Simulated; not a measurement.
# AlClH6O2Si2: molecular dynamics, part 2 of 3

Aim: follow the molecule's vibrations and see whether its bonds hold. The start is relaxed first. Runs: 40 steps of 3 fs under a Langevin thermostat at 2000 K; 166 steps of 0.5 fs at constant energy, with velocities drawn for 500 K; 166 steps of 1 fs at constant energy, with velocities drawn for 1500 K.

RKS PBE-D4/6-31G. Earlier steps stand in the parts before.

## (6) Positions and forces

Extended XYZ, with forces in eV/Å:

```xyz
12
time_fs=15.0 T=1102 dE=3.0082
Al   -0.544   -0.338    0.274    1.260    0.697    1.779
O    -0.773   -0.264    2.058   -0.139   -0.957   -4.357
Si   -0.814   -0.047    3.698    1.991    3.142    0.386
H    -2.083    0.249    4.269   -1.675   -0.555    0.771
H     0.402   -0.497    4.325    0.604   -1.767    0.902
H    -0.181    1.382    3.910   -0.558    0.001   -0.203
Cl    1.341    0.442   -0.756   -0.755   -0.268    0.723
O    -1.514   -0.960   -0.972   -1.388   -0.759    0.137
Si   -2.892   -1.605   -1.798    0.441   -1.343   -2.991
H    -3.697   -3.024   -1.272    1.315    1.655   -0.429
H    -3.904   -0.578   -2.109   -0.577    0.602    0.503
H    -2.361   -1.610   -3.810   -0.519   -0.447    2.778
12
time_fs=30.0 T=1306 dE=2.3521
Al   -0.584   -0.241    0.242    1.300   -0.316   -1.269
O    -0.703   -0.337    1.966   -0.243    0.692    1.127
Si   -0.666    0.034    3.812   -0.346    0.480   -3.683
H    -1.983   -0.232    4.383   -1.210    0.457    0.265
H    -0.096   -1.220    4.218    1.557   -0.770    0.768
H    -0.229    1.517    3.858    0.134   -0.758    0.423
Cl    1.420    0.556   -0.866   -1.443   -0.417    1.006
O    -1.472   -1.042   -1.081    0.929    1.181    1.910
Si   -2.815   -1.667   -1.857   -0.706   -2.127   -3.443
H    -3.104   -3.179   -1.458    0.477    0.851   -0.245
H    -4.141   -1.044   -1.610   -0.297    0.683    0.212
H    -2.623   -1.655   -3.848   -0.151    0.045    2.930
12
time_fs=45.0 T=2043 dE=2.8581
Al   -0.520   -0.373    0.197    3.953    2.434    3.992
O    -0.667   -0.455    2.032    0.592    0.935   -0.037
Si   -0.607   -0.057    3.880    1.742   -0.041   -0.840
H    -2.019   -0.279    4.035   -1.293   -0.792    0.604
H     0.590   -0.890    4.667   -1.357    0.476   -1.039
H    -0.516    1.333    4.727    0.309   -0.569   -1.338
Cl    1.479    0.697   -0.926   -1.534   -0.753    1.111
O    -1.363   -1.034   -0.994   -4.106   -2.195   -2.674
Si   -2.767   -1.839   -1.863    3.611    1.884   -1.191
H    -2.628   -3.220   -1.347    0.042   -0.735   -0.356
H    -4.140   -1.433   -1.525   -0.657    0.596    0.144
H    -2.144   -1.245   -3.377   -1.300   -1.239    1.623
12
time_fs=60.0 T=1554 dE=2.3611
Al   -0.342   -0.360    0.399    0.243   -0.014   -6.021
O    -0.623   -0.433    1.998   -0.895   -0.395    1.185
Si   -0.631   -0.136    3.691    2.089   -2.467   -0.547
H    -1.936   -0.343    4.345   -0.451   -0.163    0.329
H     0.645   -1.102    4.021   -1.403    0.809    0.461
H    -0.146    1.175    3.534    0.515    2.306    0.779
Cl    1.560    0.765   -0.977   -1.571   -0.935    1.508
O    -1.381   -0.981   -1.071    0.586    0.324    2.567
Si   -2.744   -1.911   -1.702    1.582   -1.251   -2.219
H    -2.778   -3.567   -1.542    0.232    1.606    0.270
H    -4.153   -1.465   -1.501   -0.298    0.412    0.434
H    -2.355   -1.715   -3.274   -0.630   -0.232    1.256
12
time_fs=75.0 T=2641 dE=2.6197
Al   -0.255   -0.436    0.319    0.431    0.411   -4.391
O    -0.656   -0.354    1.924    0.394   -0.777   -0.779
Si   -0.577   -0.195    3.548   -1.911    0.499    5.549
H    -1.997   -0.204    4.327    0.509   -0.880   -1.040
H     0.197   -1.097    4.708   -0.151    0.696   -1.830
H    -0.639    1.260    3.898    1.174    0.551   -0.221
Cl    1.494    0.631   -0.944   -1.075   -0.728    1.328
O    -1.265   -1.069   -0.997   -0.068   -0.456    0.505
Si   -2.628   -2.045   -1.596   -2.127    3.692   -0.400
H    -2.176   -3.409   -1.667    0.144   -1.471    0.473
H    -3.923   -1.225   -0.855    1.260   -1.565   -0.167
H    -3.398   -1.836   -3.057    1.419    0.029    0.971
12
time_fs=90.0 T=1280 dE=1.9875
Al   -0.246   -0.441    0.145    0.736    1.235    1.964
O    -0.659   -0.295    1.808    0.311    0.238   -0.887
Si   -0.683   -0.238    3.553    0.817   -0.228   -1.788
H    -2.225   -0.674    3.529    1.119    0.087    1.166
H     0.724   -1.094    3.659   -1.553    0.360    0.877
H    -0.331    1.201    4.073   -0.466   -0.681    0.012
Cl    1.407    0.562   -0.797    0.755    0.384    0.010
O    -1.110   -1.138   -1.069   -2.054   -0.206   -1.378
Si   -2.558   -1.996   -1.492    2.495    0.661   -2.982
H    -1.849   -3.217   -1.599    0.434   -2.183   -0.700
H    -3.309   -2.196   -0.407   -2.854   -0.139    3.503
H    -3.368   -1.742   -2.756    0.263    0.472    0.202
12
time_fs=105.0 T=1572 dE=2.5369
Al   -0.224   -0.511    0.052   -1.380   -0.417    1.189
O    -0.566   -0.113    1.632   -1.475   -0.048    3.419
Si   -0.753   -0.236    3.420    1.173   -0.552    0.751
H    -1.940   -1.062    4.293    0.578    1.255   -1.430
H     0.319   -1.321    3.669   -0.034    0.414    0.100
H    -0.262    1.124    4.289   -0.817   -1.343   -1.298
Cl    1.298    0.538   -0.642    3.760    2.216   -1.574
O    -1.131   -1.117   -1.199   -0.449   -0.257   -0.440
Si   -2.480   -2.074   -1.419   -0.765   -1.340   -2.599
H    -1.894   -3.554   -1.615   -0.630    1.073   -0.551
H    -3.357   -2.292   -0.362   -1.227   -0.343    2.825
H    -3.651   -1.318   -2.206    1.265   -0.659   -0.391
12
time_fs=120.0 T=1485 dE=2.0657
Al   -0.259   -0.599    0.181   -0.329    1.539   -0.536
O    -0.642    0.044    1.734    0.952   -0.931   -5.183
Si   -0.867   -0.148    3.280   -4.674    1.016    4.497
H    -2.549   -0.586    3.548    2.053    0.536   -0.231
H    -0.104   -1.022    4.040    1.635   -2.263    1.054
H    -0.522    1.135    3.911   -0.175    0.812    0.396
Cl    1.397    0.497   -0.602    1.022    0.150   -0.276
O    -1.307   -0.990   -1.146    0.214   -0.993    1.093
Si   -2.572   -2.132   -1.452   -0.834    1.268   -3.301
H    -2.206   -3.253   -2.386    0.551   -0.665    0.583
H    -3.413   -2.500   -0.297   -0.285   -0.150    0.538
H    -3.269   -1.373   -2.694   -0.130   -0.321    1.364
```

On run 1: Against a set 2000 K the second half averages 1764 K with a spread of 319 K. A step of 3 fs is long for atoms as light as 1 u, and this run prints no conserved energy by which to check it. The bonding pattern survives the run.

## (7) Run 2

166 steps of 0.5 fs at constant energy, with velocities drawn for 500 K, from the relaxed start.

Contents of input.yaml:

```yaml
crystal:
  periodic: [false, false, false]
  atoms:
    - { symbol: Al, position_ang: [-0.556099, -0.304928, 0.258521] }
    - { symbol: O, position_ang: [-0.726273, -0.198798, 1.944578] }
    - { symbol: Si, position_ang: [-0.851591, -0.057156, 3.645084] }
    - { symbol: H, position_ang: [-2.090086, -0.786351, 4.126817] }
    - { symbol: H, position_ang: [0.370693, -0.66791, 4.299605] }
    - { symbol: H, position_ang: [-0.953745, 1.40541, 4.027358] }
    - { symbol: Cl, position_ang: [1.321908, 0.411236, -0.617604] }
    - { symbol: O, position_ang: [-1.730833, -0.927733, -0.798024] }
    - { symbol: Si, position_ang: [-2.882262, -1.561905, -1.894352] }
    - { symbol: H, position_ang: [-3.259733, -2.967508, -1.473644] }
    - { symbol: H, position_ang: [-4.119103, -0.687011, -1.889496] }
    - { symbol: H, position_ang: [-2.298976, -1.598346, -3.292743] }
basis:
  gaussian: { orbitals: "6-31G" }
hamiltonian:
  xc: pbe
  dispersion: d4
md:
  timestep: 0.5
  n_steps: 166
  ensemble: nve
  temperature: 500.0
  initial_velocities: maxwell_boltzmann
  seed: 742673
```

Launch:

```sh
> dft run input.yaml --threads 2 --pin off --max-ram 3072MiB --backend cpu --events-out ev --progress --plain --runs-dir out
```

The log of the run, cut to the lines that bear on the results:

```text
Warning: RAYON_NUM_THREADS=2 ignored (pool sized by the plan → 2); use --threads N
[...]
Functional definition: PBE
[...]
979 factors; integrals over basis functions are off by at most 1.7e-4 eV
[...]
mean field -39045.10526849 eV, -1434.8811528943 hartree, gradient 6.0e-5 eV, S^2 0.000000; 0 other end points of the search recorded, 0 dependent functions left out
[...]
reference -39045.10532405 eV, -1434.8811549358 hartree; 40, 40 occupied and 42, 42 virtual orbitals, 979 factors
[...]
md step    60: t =    30.00 fs  T =   248.1 K  F+E_penalty+E_count = -39045.06723930 eV  E_kin = 0.320631 eV  conserved = -39044.74660782 eV  (23 SCF iters, 3 dispersion substeps)
[...]
md step    80: t =    40.00 fs  T =   328.3 K  F+E_penalty+E_count = -39045.17122832 eV  E_kin = 0.424316 eV  conserved = -39044.74691196 eV  (22 SCF iters, 3 dispersion substeps)
md step    81: t =    40.50 fs  T =   314.4 K  F+E_penalty+E_count = -39045.15311366 eV  E_kin = 0.406340 eV  conserved = -39044.74677381 eV  (22 SCF iters, 3 dispersion substeps)
```

## (8) More of the same log: dynamics from the start

The log, continued, cut to the lines that bear on the results:

```text
md step    82: t =    41.00 fs  T =   298.3 K  F+E_penalty+E_count = -39045.13226323 eV  E_kin = 0.385635 eV  conserved = -39044.74662843 eV  (22 SCF iters, 3 dispersion substeps)
[...]
md step   103: t =    51.50 fs  T =   315.5 K  F+E_penalty+E_count = -39045.15403684 eV  E_kin = 0.407838 eV  conserved = -39044.74619882 eV  (22 SCF iters, 3 dispersion substeps)
[...]
Atom 8 at    -3.009182    -1.537811    -1.844444 Å, force     0.799051    -0.427405    -0.457661 eV/Å
Atom 9 at    -4.123928    -1.792855    -0.888238 Å, force    -0.552934     0.284649     0.077365 eV/Å
Atom 10 at    -3.114683    -0.566570    -2.995096 Å, force    -0.477008     0.227844     0.142247 eV/Å
Atom 11 at    -2.758497    -2.862983    -2.529941 Å, force     0.080163    -0.149805     0.045446 eV/Å
Dipole moment:    -0.621332    -0.228606     0.477839 e Å
```

It took 4.3 min on 2 threads of Intel Xeon 6975P-C (Granite Rapids), shared host; peak memory 0.17 GiB.

## (9) What the atoms did

One step in 9; energies are changes from step 0:

| time (fs) | T (K) | potential energy change (meV/atom) | total energy change (meV/atom) |
| --- | --- | --- | --- |
| 0.0 | 500 | 0.0 | 0.00 |
| 4.5 | 330 | 18.4 | 0.09 |
| 9.0 | 226 | 29.6 | 0.07 |
| 13.5 | 235 | 28.6 | 0.07 |
| 18.0 | 309 | 20.6 | 0.06 |
| 22.5 | 305 | 21.1 | 0.03 |
| 27.0 | 193 | 33.2 | 0.10 |
| 31.5 | 293 | 22.3 | 0.03 |
| 36.0 | 290 | 22.7 | 0.09 |
| 40.5 | 314 | 20.0 | 0.05 |
| 45.0 | 252 | 26.8 | 0.08 |
| 49.5 | 305 | 21.0 | 0.06 |
| 54.0 | 400 | 10.8 | 0.02 |
| 58.5 | 299 | 21.8 | 0.08 |
| 63.0 | 241 | 28.0 | 0.04 |
| 67.5 | 149 | 37.9 | 0.11 |
| 72.0 | 273 | 24.5 | 0.03 |
| 76.5 | 239 | 28.2 | 0.08 |
| 81.0 | 214 | 30.9 | 0.05 |
| 83.0 | 152 | 37.6 | 0.12 |

time (fs), T (K) and a bar:
```
      0.0        500 ##############################
      3.5        359 ##################
      7.0        295 ############
     11.0        177 ##
     14.5        280 ###########
     18.0        309 ##############
     21.5        299 #############
     25.5        227 ######
     29.0        215 #####
     32.5        303 #############
     36.0        290 ############
     39.5        338 ################
     43.5        241 ########
     47.0        298 #############
     50.5        302 #############
     54.0        400 #####################
     57.5        338 ################
     61.5        249 ########
     65.0        190 ###
     68.5        180 ##
     72.0        273 ##########
     76.0        234 #######
     79.5        259 #########
     83.0        152
```

## (10) Frames from the trajectory

Extended XYZ, with forces in eV/Å:

```xyz
12
time_fs=10.5 T=183 dE=0.4116
Al   -0.582   -0.320    0.288    1.390    0.435   -1.246
O    -0.730   -0.252    1.917   -0.180    0.402    1.163
Si   -0.846   -0.044    3.591    0.397   -0.244    0.573
H    -2.172   -0.736    3.916    0.266    0.127    0.383
H     0.437   -0.837    4.105   -0.943    0.708    0.103
H    -0.934    1.479    3.993    0.202   -0.877   -0.145
Cl    1.290    0.416   -0.605   -0.002    0.024    0.065
O    -1.659   -0.928   -0.808   -1.105   -0.425   -0.782
Si   -2.870   -1.539   -1.847    0.503   -0.168   -0.629
H    -3.224   -2.929   -1.303   -0.380    0.441   -0.096
H    -3.905   -0.453   -2.119   -0.231   -0.320    0.438
H    -2.306   -1.749   -3.252    0.086   -0.103    0.173
12
time_fs=21.0 T=293 dE=0.2682
Al   -0.564   -0.323    0.278    0.244   -0.090   -0.637
O    -0.743   -0.283    1.933    0.030   -0.041   -1.334
Si   -0.844   -0.045    3.552   -0.770   -0.336    1.883
H    -2.134   -0.629    4.065   -0.195   -0.021    0.039
H     0.245   -0.729    4.245    0.785   -0.514    0.396
H    -0.777    1.359    3.957   -0.012    1.002    0.055
Cl    1.260    0.423   -0.591    0.491    0.238   -0.132
O    -1.639   -0.947   -0.851    0.790    0.472    0.906
Si   -2.845   -1.520   -1.823   -1.454   -0.583   -0.863
H    -3.556   -2.679   -1.157    0.032   -0.138   -0.002
H    -3.918   -0.452   -2.006    0.154   -0.017   -0.168
H    -2.235   -1.982   -3.123   -0.096    0.029   -0.144
12
time_fs=31.0 T=281 dE=0.2839
Al   -0.533   -0.326    0.244    0.036   -0.064    0.490
O    -0.756   -0.312    1.902   -0.113   -0.107    0.930
Si   -0.851   -0.048    3.584    0.338    0.599    0.839
H    -2.153   -0.499    4.222   -0.083    0.012   -0.312
H     0.234   -0.733    4.427   -0.071   -0.039   -0.457
H    -0.654    1.463    3.833   -0.167   -0.370   -0.090
Cl    1.245    0.436   -0.581    1.206    0.550   -0.445
O    -1.596   -0.949   -0.859   -0.798   -0.462   -0.631
Si   -2.862   -1.523   -1.825   -0.728   -0.206    0.177
H    -3.794   -2.468   -1.076    0.369   -0.329    0.021
H    -3.865   -0.417   -2.036    0.166    0.330   -0.468
H    -2.266   -2.170   -3.055   -0.154    0.086   -0.053
12
time_fs=41.5 T=282 dE=0.2827
Al   -0.503   -0.334    0.226   -0.937   -0.507    0.938
O    -0.776   -0.350    1.912   -0.014    0.000    0.793
Si   -0.854   -0.036    3.642    0.692    0.261   -1.157
H    -2.255   -0.362    4.150    0.253   -0.061    0.048
H     0.293   -0.867    4.350   -0.792    0.556   -0.290
H    -0.625    1.509    3.676   -0.037   -0.661    0.425
Cl    1.263    0.465   -0.584    1.239    0.580   -0.460
O    -1.589   -0.972   -0.894   -0.378   -0.228   -0.236
Si   -2.909   -1.531   -1.827    0.129    0.125   -0.344
H    -3.762   -2.486   -0.980   -0.031    0.370   -0.196
H    -3.588   -0.273   -2.408   -0.156   -0.418    0.322
H    -2.423   -2.309   -3.044    0.033   -0.016    0.157
12
time_fs=52.0 T=330 dE=0.2207
Al   -0.505   -0.360    0.242   -0.895   -0.482    0.314
O    -0.795   -0.387    1.963    0.243    0.246   -0.965
Si   -0.850   -0.018    3.653   -0.888   -0.259   -1.219
H    -2.242   -0.306    4.130   -0.193   -0.111    0.169
H     0.130   -0.859    4.299    0.837   -0.718    0.726
H    -0.580    1.400    3.901    0.250    0.909    0.134
Cl    1.315    0.510   -0.598    0.089    0.044    0.078
O    -1.602   -1.009   -0.942    0.797    0.469    0.942
Si   -2.950   -1.534   -1.841    0.356   -0.121   -0.606
H    -3.859   -2.319   -0.943   -0.414    0.111    0.136
H    -3.504   -0.340   -2.593   -0.322    0.003    0.260
H    -2.535   -2.487   -2.943    0.139   -0.090    0.032
12
time_fs=62.0 T=247 dE=0.3272
Al   -0.536   -0.400    0.268    0.644    0.340   -0.506
O    -0.801   -0.407    1.969    0.155    0.441   -0.245
Si   -0.853   -0.006    3.643    0.348   -0.453    1.192
H    -2.243   -0.311    4.193    0.056    0.147   -0.248
H     0.095   -0.944    4.452   -0.274    0.308   -0.507
H    -0.450    1.423    4.123   -0.188   -0.418   -0.665
Cl    1.368    0.555   -0.611   -0.904   -0.465    0.551
O    -1.581   -1.022   -0.942   -0.664   -0.104   -0.143
Si   -2.980   -1.546   -1.867    0.130    0.031    1.006
H    -4.129   -1.972   -0.934    0.426   -0.210   -0.045
H    -3.675   -0.406   -2.562    0.327    0.233   -0.375
H    -2.547   -2.686   -2.765   -0.056    0.150   -0.015
12
time_fs=72.5 T=268 dE=0.3007
Al   -0.548   -0.430    0.276    0.952    0.586   -1.059
O    -0.796   -0.402    1.960    0.035    0.202    0.329
Si   -0.854   -0.011    3.652    0.503   -0.363   -0.077
H    -2.292   -0.204    4.104    0.111    0.108    0.036
H     0.064   -1.025    4.414   -0.421    0.538   -0.317
H    -0.368    1.441    3.891   -0.202   -0.502   -0.072
Cl    1.399    0.589   -0.608   -1.231   -0.682    0.657
O    -1.594   -1.039   -0.945   -0.569   -0.076   -0.063
Si   -3.004   -1.550   -1.867    0.387    0.659    0.636
H    -4.163   -1.795   -0.895    0.201   -0.168   -0.135
H    -3.522   -0.404   -2.768    0.373   -0.397    0.121
H    -2.599   -2.802   -2.616   -0.140    0.094   -0.056
12
time_fs=83.0 T=152 dE=0.4508
Al   -0.526   -0.440    0.248    0.188    0.363   -0.358
O    -0.788   -0.386    1.959    0.101   -0.355   -1.011
Si   -0.852   -0.028    3.647   -0.940    0.274   -1.636
H    -2.294   -0.018    4.059   -0.182   -0.165    0.264
H    -0.027   -0.973    4.347    0.727   -0.882    0.875
H    -0.366    1.342    3.665    0.483    1.062    0.512
Cl    1.394    0.602   -0.587   -1.108   -0.664    0.510
O    -1.635   -1.058   -0.946    0.881    0.433    1.036
Si   -3.009   -1.538   -1.844    0.799   -0.427   -0.458
H    -4.124   -1.793   -0.888   -0.553    0.285    0.077
H    -3.115   -0.567   -2.995   -0.477    0.228    0.142
H    -2.759   -2.863   -2.530    0.080   -0.150    0.045
```

On run 2: The temperature starts at 500 K and averages 264 K in the second half, where it ranges from 144 to 410 K; a mean near half the start is what vibrations about a minimum give, since they share energy equally between motion and strain. The total energy strays from its start by at most 0.12 meV/atom, 0.4 % of the mean kinetic energy, so a step of 0.5 fs is short enough over this time. The bonds all hold.

## (11) Run 3

166 steps of 1 fs at constant energy, with velocities drawn for 1500 K, starting from the last frame of an earlier run, with new velocities.

Contents of input.yaml:

```yaml
crystal:
  periodic: [false, false, false]
  atoms:
    - { symbol: Al, position_ang: [-0.525919, -0.43958, 0.248284] }
    - { symbol: O, position_ang: [-0.788359, -0.385996, 1.958626] }
    - { symbol: Si, position_ang: [-0.85209, -0.02749, 3.646993] }
    - { symbol: H, position_ang: [-2.294446, -0.018322, 4.058588] }
    - { symbol: H, position_ang: [-0.027142, -0.973432, 4.347327] }
    - { symbol: H, position_ang: [-0.366526, 1.342304, 3.665084] }
    - { symbol: Cl, position_ang: [1.394076, 0.602319, -0.586652] }
    - { symbol: O, position_ang: [-1.634817, -1.0583, -0.94552] }
    - { symbol: Si, position_ang: [-3.009182, -1.537811, -1.844444] }
    - { symbol: H, position_ang: [-4.123928, -1.792855, -0.888238] }
    - { symbol: H, position_ang: [-3.114683, -0.56657, -2.995096] }
    - { symbol: H, position_ang: [-2.758497, -2.862983, -2.529941] }
basis:
  gaussian: { orbitals: "6-31G" }
hamiltonian:
  xc: pbe
  dispersion: d4
md:
  timestep: 1.0
  n_steps: 166
  ensemble: nve
  temperature: 1500.0
  initial_velocities: maxwell_boltzmann
  seed: 510580
```

Launch:

```sh
> dft run input.yaml --threads 2 --pin off --max-ram 3072MiB --backend cpu --events-out ev --progress --plain --runs-dir out
```

The log of the run, cut to the lines that bear on the results:

```text
Warning: RAYON_NUM_THREADS=2 ignored (pool sized by the plan → 2); use --threads N
[...]
[... 1 set-up line as earlier in the session ...]
[...]
978 factors; integrals over basis functions are off by at most 1.7e-4 eV
[...]
mean field -39044.65806487 eV, -1434.8647184641 hartree, gradient 1.4e-5 eV, S^2 0.000000; 0 other end points of the search recorded, 0 dependent functions left out
[...]
reference -39044.65812059 eV, -1434.8647205120 hartree; 40, 40 occupied and 42, 42 virtual orbitals, 978 factors
[...]
md step    60: t =    60.00 fs  T =   950.2 K  F+E_penalty+E_count = -39044.21366516 eV  E_kin = 1.228188 eV  conserved = -39042.98547677 eV  (29 SCF iters, 3 dispersion substeps)
[...]
md step    80: t =    80.00 fs  T =  1214.9 K  F+E_penalty+E_count = -39044.56797515 eV  E_kin = 1.570358 eV  conserved = -39042.99761720 eV  (29 SCF iters, 5 dispersion substeps)
md step    81: t =    81.00 fs  T =  1256.6 K  F+E_penalty+E_count = -39044.62537487 eV  E_kin = 1.624341 eV  conserved = -39043.00103379 eV  (29 SCF iters, 5 dispersion substeps)
```

## (12) More of the same log: dynamics from the last frame of an earlier run

The log, continued, cut to the lines that bear on the results:

```text
md step    82: t =    82.00 fs  T =  1181.4 K  F+E_penalty+E_count = -39044.52656864 eV  E_kin = 1.527128 eV  conserved = -39042.99944051 eV  (29 SCF iters, 5 dispersion substeps)
[...]
md step   103: t =   103.00 fs  T =   940.8 K  F+E_penalty+E_count = -39044.20676151 eV  E_kin = 1.216020 eV  conserved = -39042.99074120 eV  (29 SCF iters, 5 dispersion substeps)
[...]
Atom 8 at    -1.753109    -1.422789    -2.114384 Å, force    -2.552889     0.291765    -1.498388 eV/Å
Atom 9 at    -3.198051    -1.868072    -2.718259 Å, force     1.394214    -0.068253     0.342995 eV/Å
Atom 10 at    -1.393990    -0.247731    -3.168273 Å, force     0.353012    -1.240755     0.864792 eV/Å
Atom 11 at    -0.927833    -2.665188    -1.663557 Å, force    -0.047973     0.636168    -0.604146 eV/Å
Dipole moment:     0.174436    -0.212474     0.470441 e Å
```

It took 4.5 min on 2 threads of Intel Xeon 6975P-C (Granite Rapids), shared host; peak memory 0.16 GiB.

## (13) The trajectory

The trajectory, every 7 steps (energies from step 0):

| time (fs) | T (K) | potential energy change (meV/atom) | total energy change (meV/atom) |
| --- | --- | --- | --- |
| 0.0 | 1500 | 0.0 | 0.00 |
| 7.0 | 1217 | 31.5 | 1.06 |
| 14.0 | 1184 | 35.4 | 1.32 |
| 21.0 | 1166 | 37.1 | 1.06 |
| 28.0 | 949 | 60.9 | 1.54 |
| 35.0 | 1088 | 46.1 | 1.74 |
| 42.0 | 1151 | 38.6 | 1.00 |
| 49.0 | 1269 | 25.0 | 0.17 |
| 56.0 | 1254 | 27.2 | 0.67 |
| 63.0 | 1101 | 44.0 | 1.02 |
| 70.0 | 968 | 58.5 | 1.15 |
| 77.0 | 927 | 63.6 | 1.84 |
| 84.0 | 829 | 73.8 | 1.57 |
| 91.0 | 927 | 62.7 | 1.02 |
| 98.0 | 1200 | 32.7 | 0.31 |
| 105.0 | 1143 | 38.8 | 0.30 |
| 112.0 | 1000 | 54.6 | 0.79 |
| 119.0 | 788 | 78.0 | 1.31 |
| 126.0 | 583 | 100.6 | 1.78 |
| 133.0 | 714 | 86.1 | 1.45 |
| 140.0 | 609 | 97.4 | 1.43 |
| 147.0 | 624 | 95.3 | 0.88 |
| 154.0 | 796 | 76.5 | 0.66 |
| 161.0 | 756 | 80.9 | 0.81 |
| 166.0 | 551 | 104.1 | 1.84 |

time (fs), T (K) and a bar:
```
      0.0       1500 ##############################
      7.0       1217 #####################
     14.0       1184 ####################
     22.0       1189 ####################
     29.0        955 #############
     36.0       1089 #################
     43.0       1053 ################
     51.0       1013 ###############
     58.0       1166 ###################
     65.0       1260 ######################
     72.0       1235 ######################
     79.0       1094 #################
     87.0        891 ###########
     94.0        800 ########
    101.0        822 #########
    108.0        840 #########
    115.0       1013 ###############
    123.0        788 ########
    130.0        960 #############
    137.0        910 ###########
    144.0        585 #
    152.0        770 #######
    159.0        651 ###
    166.0        551
```

(Part 2 of 3 ends here.)
